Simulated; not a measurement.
**The first electron to leave Og¹⁶⁺**

Og¹⁶⁺ stands in [Rn] 5f14 6d(3/2: 2, 5/2: 0). From which sub-shell is an electron easiest to take? Each removal is a run of its own. The parent's configuration is the lowest that an earlier search found at this level.

Program: a radial shooting solver on a logarithmic mesh, Libxc functionals. Level of theory: Dirac Kohn-Sham, BLYP, spin-unpolarised, spherical densities, finite nucleus. These are calculated values, not measurements, unless marked.

## 1. Starting point

```
element            : oganesson (Z = 118)
charge             : +16
electrons          : 102
configuration      : [Rn] 5f14 6d(3/2: 2, 5/2: 0)
nuclear rms radius : 6.1352 fm
```

In the logs a row gives level, spin channel, occupation and eigenvalue; Etot, Ekin, Encl (electron-nucleus), Eh (Hartree) and Exc are energies, all in hartree; err is the last residual, it the number of iterations.

A shell typed twice in an input gives the lower j, then the higher j.

## 2. The parent, Og¹⁶⁺

The parent was computed earlier with the same settings: E = -54770.716707 hartree. Its outer levels (eV):

```csv
level,occupation,energy (eV)
5d5/2,6,-642.13
6s1/2,2,-482.96
6p1/2,2,-434.30
5f5/2,6,-427.29
5f7/2,8,-417.14
6p3/2,4,-350.66
6d3/2,2,-284.67
6d5/2,0,-274.25
```

## 3. Remove 6d3/2: [Rn] 5f14 6d(3/2: 1, 5/2: 0)

Input:

```text
Z 118
configuration [Rn] 5f14 6d1 6d0
relativity Dirac
functional b88,lyp
spin unpolarised
j_filling energy
nucleus finite rms 6.1352 fm
c 137.035999084
```

Log:

```text
1s1/2   1   2.0000       -8153.87988941
2s1/2   1   2.0000       -1711.99397791
2p1/2   1   2.0000       -1679.63908950
2p3/2   1   4.0000       -1136.55097721
3s1/2   1   2.0000        -473.06853867
3p1/2   1   2.0000        -454.98432383
3p3/2   1   4.0000        -322.40180974
3d3/2   1   4.0000        -291.82807248
3d5/2   1   6.0000        -270.87800640
4s1/2   1   2.0000        -147.07679109
4p1/2   1   2.0000        -137.68779527
4p3/2   1   4.0000         -99.20992226
4d3/2   1   4.0000         -84.14256904
4d5/2   1   6.0000         -78.33290402
4f5/2   1   6.0000         -58.64888862
4f7/2   1   8.0000         -56.90891660
5s1/2   1   2.0000         -48.54911868
5p1/2   1   2.0000         -44.14356314
5p3/2   1   4.0000         -32.62276390
5d3/2   1   4.0000         -26.07223464
5d5/2   1   6.0000         -24.50165899
5f5/2   1   6.0000         -16.59696994
5f7/2   1   8.0000         -16.22200115
6s1/2   1   2.0000         -18.60727696
6p1/2   1   2.0000         -16.81051316
6p3/2   1   4.0000         -13.68745305
6d3/2   1   1.0000         -11.22848862
6d5/2   1   0.0000         -10.83227405
Etot -54759.87280456406
Ekin 83735.81882254645
Encl -155627.5361278002
Eh 17907.628791974676
Exc -775.784291284984
err 2.2667233657602842e-09
it 15
```

E − E(parent) = 295.08 eV.

## 4. Remove 6p3/2: [Hg] 5f14 6p(1/2: 2, 3/2: 3) 6d(3/2: 2, 5/2: 0)

Changes since step 3:

```diff
@@ -1,3 +1,3 @@
 Z 118
-configuration [Rn] 5f14 6d1 6d0
+configuration [Hg] 5f14 6p2 6p3 6d2 6d0
 relativity Dirac
```

Log:

```text
1s1/2   1   2.0000       -8153.97381729
2s1/2   1   2.0000       -1712.06421314
2p1/2   1   2.0000       -1679.71540284
2p3/2   1   4.0000       -1136.61916371
3s1/2   1   2.0000        -473.13497515
3p1/2   1   2.0000        -455.05120222
3p3/2   1   4.0000        -322.46845126
3d3/2   1   4.0000        -291.89302145
3d5/2   1   6.0000        -270.94306029
4s1/2   1   2.0000        -147.14399531
4p1/2   1   2.0000        -137.75512202
4p3/2   1   4.0000         -99.27706552
4d3/2   1   4.0000         -84.20936196
4d5/2   1   6.0000         -78.39964147
4f5/2   1   6.0000         -58.71570932
4f7/2   1   8.0000         -56.97575303
5s1/2   1   2.0000         -48.61456531
5p1/2   1   2.0000         -44.20900965
5p3/2   1   4.0000         -32.68685095
5d3/2   1   4.0000         -26.13551035
5d5/2   1   6.0000         -24.56426479
5f5/2   1   6.0000         -16.65722909
5f7/2   1   8.0000         -16.28176512
6s1/2   1   2.0000         -18.65788597
6p1/2   1   2.0000         -16.85921930
6p3/2   1   3.0000         -13.72616147
6d3/2   1   2.0000         -11.26184660
6d5/2   1   0.0000         -10.86356724
Etot -54757.411146456325
Ekin 83733.129657917
Encl -155616.03874095393
Eh 17901.127757948085
Exc -775.6298213674809
err 2.596746123554991e-09
it 15
```

E − E(parent) = 362.06 eV.

## 5. Remove 5f7/2: [Rn] 5f(5/2: 6, 7/2: 7) 6d(3/2: 2, 5/2: 0)

Changes since step 4:

```diff
@@ -1,3 +1,3 @@
 Z 118
-configuration [Hg] 5f14 6p2 6p3 6d2 6d0
+configuration [Rn] 5f6 5f7 6d2 6d0
 relativity Dirac
```

Log:

```text
1s1/2   1   2.0000       -8154.28781442
2s1/2   1   2.0000       -1712.42897062
2p1/2   1   2.0000       -1680.06453226
2p3/2   1   4.0000       -1136.99236445
3s1/2   1   2.0000        -473.55288602
3p1/2   1   2.0000        -455.46483839
3p3/2   1   4.0000        -322.88769747
3d3/2   1   4.0000        -292.31118334
3d5/2   1   6.0000        -271.36356973
4s1/2   1   2.0000        -147.54391659
4p1/2   1   2.0000        -138.15574067
4p3/2   1   4.0000         -99.66713489
4d3/2   1   4.0000         -84.60167676
4d5/2   1   6.0000         -78.78971262
4f5/2   1   6.0000         -59.11607564
4f7/2   1   8.0000         -57.37474243
5s1/2   1   2.0000         -48.96890074
5p1/2   1   2.0000         -44.56138831
5p3/2   1   4.0000         -33.00275621
5d3/2   1   4.0000         -26.44081261
5d5/2   1   6.0000         -24.85796668
5f5/2   1   6.0000         -16.92798855
5f7/2   1   7.0000         -16.54662321
6s1/2   1   2.0000         -18.83386580
6p1/2   1   2.0000         -17.02387417
6p3/2   1   4.0000         -13.84061394
6d3/2   1   2.0000         -11.35532821
6d5/2   1   0.0000         -10.94992524
Etot -54754.7805569624
Ekin 83734.04522054634
Encl -155580.5186280431
Eh 17866.606856287322
Exc -774.9140057529756
err 2.8401270051525242e-09
it 15
```

E − E(parent) = 433.64 eV.

## 6. Remove 5f5/2: [Rn] 5f(5/2: 5, 7/2: 8) 6d(3/2: 2, 5/2: 0)

Changes since step 5:

```diff
@@ -1,3 +1,3 @@
 Z 118
-configuration [Rn] 5f6 5f7 6d2 6d0
+configuration [Rn] 5f5 5f8 6d2 6d0
 relativity Dirac
```

Log:

```text
1s1/2   1   2.0000       -8154.31463674
2s1/2   1   2.0000       -1712.45675200
2p1/2   1   2.0000       -1680.09210075
2p3/2   1   4.0000       -1137.02017600
3s1/2   1   2.0000        -473.57795577
3p1/2   1   2.0000        -455.49048747
3p3/2   1   4.0000        -322.91134329
3d3/2   1   4.0000        -292.33641919
3d5/2   1   6.0000        -271.38833849
4s1/2   1   2.0000        -147.56341169
4p1/2   1   2.0000        -138.17536007
4p3/2   1   4.0000         -99.68607245
4d3/2   1   4.0000         -84.62074093
4d5/2   1   6.0000         -78.80860155
4f5/2   1   6.0000         -59.13503091
4f7/2   1   8.0000         -57.39354940
5s1/2   1   2.0000         -48.98370262
5p1/2   1   2.0000         -44.57607716
5p3/2   1   4.0000         -33.01426789
5d3/2   1   4.0000         -26.45170438
5d5/2   1   6.0000         -24.86808309
5f5/2   1   5.0000         -16.93691076
5f7/2   1   8.0000         -16.55519698
6s1/2   1   2.0000         -18.83834514
6p1/2   1   2.0000         -17.02798700
6p3/2   1   4.0000         -13.84326032
6d3/2   1   2.0000         -11.35748805
6d5/2   1   0.0000         -10.95192878
Etot -54754.39901739772
Ekin 83733.01319251109
Encl -155577.44392272655
Eh 17864.911784495493
Exc -774.880071677746
err 2.8395236375099413e-09
it 15
```

E − E(parent) = 444.03 eV.

## 7. Results

```csv
case,final configuration,Δ-SCF (eV),−ε of the level emptied (eV)
remove 6d3/2,"[Rn] 5f14 6d(3/2: 1, 5/2: 0)",295.08,284.67
remove 6p3/2,"[Hg] 5f14 6p(1/2: 2, 3/2: 3) 6d(3/2: 2, 5/2: 0)",362.06,350.66
remove 5f7/2,"[Rn] 5f(5/2: 6, 7/2: 7) 6d(3/2: 2, 5/2: 0)",433.64,417.14
remove 5f5/2,"[Rn] 5f(5/2: 5, 7/2: 8) 6d(3/2: 2, 5/2: 0)",444.03,427.29
```

**Reading.** The 6d3/2 electron leaves first, at 295.08 eV; the next cheapest, 6p3/2, costs 362.06 eV. 6d3/2 is also the highest occupied level of the parent.

Run times: 5 timed runs behind this needed 0.15 to 0.18 s of wall time each (median 0.15 s), on one thread (processor not recorded).
